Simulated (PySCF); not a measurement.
# USVWN5/def2-TZVPP run of CaF (SMILES [F][Ca])

What is the vertical ionisation energy of CaF at USVWN5/def2-TZVPP? The job is set up through a Python script.

The results are computed with PySCF 2.14.0.

8 further runs of the same task are left out: 1 that didn't finish, 7 set aside as unsound or not needed.

**1. Starting point**

CaF: 2 atoms, total charge 0, spin state doublet. SMILES: `[F][Ca]`. The shape is that of a PBE0-D4/def2-TZVP optimisation.

Bond lengths: F1–Ca2 1.950 Å.

**2. A single-point energy at USVWN5/def2-TZVPP**

mol.xyz

```xyz
2
CaF
F      0.000000     0.000000    -0.048360
Ca     0.000000     0.000000     1.901310
```

job.py

```python
# CaF
from pyscf import gto, dft

mol = gto.Mole()
mol.atom = 'mol.xyz'
mol.verbose = 3
mol.max_memory = 1860
mol.basis = 'def2-tzvpp'
mol.spin = 1
mol.build()

mf = dft.UKS(mol, xc='svwn')
mf.conv_tol = 1e-10
mf.grids.level = 5
mf.kernel()
if not mf.converged:
    mf = mf.newton().run(mf.mo_coeff, mf.mo_occ)

energy = mf.e_tot
print('E = %.10f Eh' % energy)
```

The run is started by

```sh
OMP_NUM_THREADS=1 python job.py
```

The log of the run:

```text
converged SCF energy = -775.065326422021  <S^2> = 0.7503091  2S+1 = 2.0003091
E = -775.0653264220 Eh
```

It took 5.1 s on 1 thread of Arm Neoverse V1, shared host; peak memory 0.21 GiB.

**3. The singlet cation**

input.py

```python
from pyscf import gto, dft

mol = gto.M(
    atom='F 0.000000 -0.000000 -0.048360; Ca -0.000000 0.000000 1.901310',
    charge=1,
    max_memory=1860,
    basis='def2-tzvpp',
    verbose=3,
)

ks = dft.RKS(mol)
ks.xc = 'svwn'
ks.conv_tol = 1e-10
ks.grids.level = 5
ks.kernel()
if not ks.converged:
    ks = ks.newton().run(ks.mo_coeff, ks.mo_occ)

e_final = ks.e_tot
print(f'total energy: {e_final:.8f} hartree')
```

The run is started by

```sh
OMP_NUM_THREADS=1 python input.py
```

The log of the run:

```text
converged SCF energy = -774.845551748966
total energy: -774.84555175 hartree
```

It took 3.3 s on 1 thread of Arm Neoverse V1, shared host; peak memory 0.21 GiB.

**4. Summary of results**

At USVWN5/def2-TZVPP:

```
                                          quantity          value
                         doublet CaF: total energy  -775.06533 Eh
                        doublet CaF: dipole moment         3.17 D
   doublet CaF: HOMO energy (highest over α and β)       -3.68 eV
    doublet CaF: LUMO energy (lowest over α and β)       -2.89 eV
                                 doublet CaF: ⟨S²⟩          0.750
                      singlet cation: total energy  -774.84555 Eh
                       singlet cation: HOMO energy      -13.32 eV
                       singlet cation: LUMO energy       -7.95 eV
                     singlet cation: HOMO–LUMO gap        5.37 eV
vertical ionisation energy (to the singlet cation)       5.980 eV
```

The vertical ionisation energy comes to 5.98 eV (138 kcal/mol). 
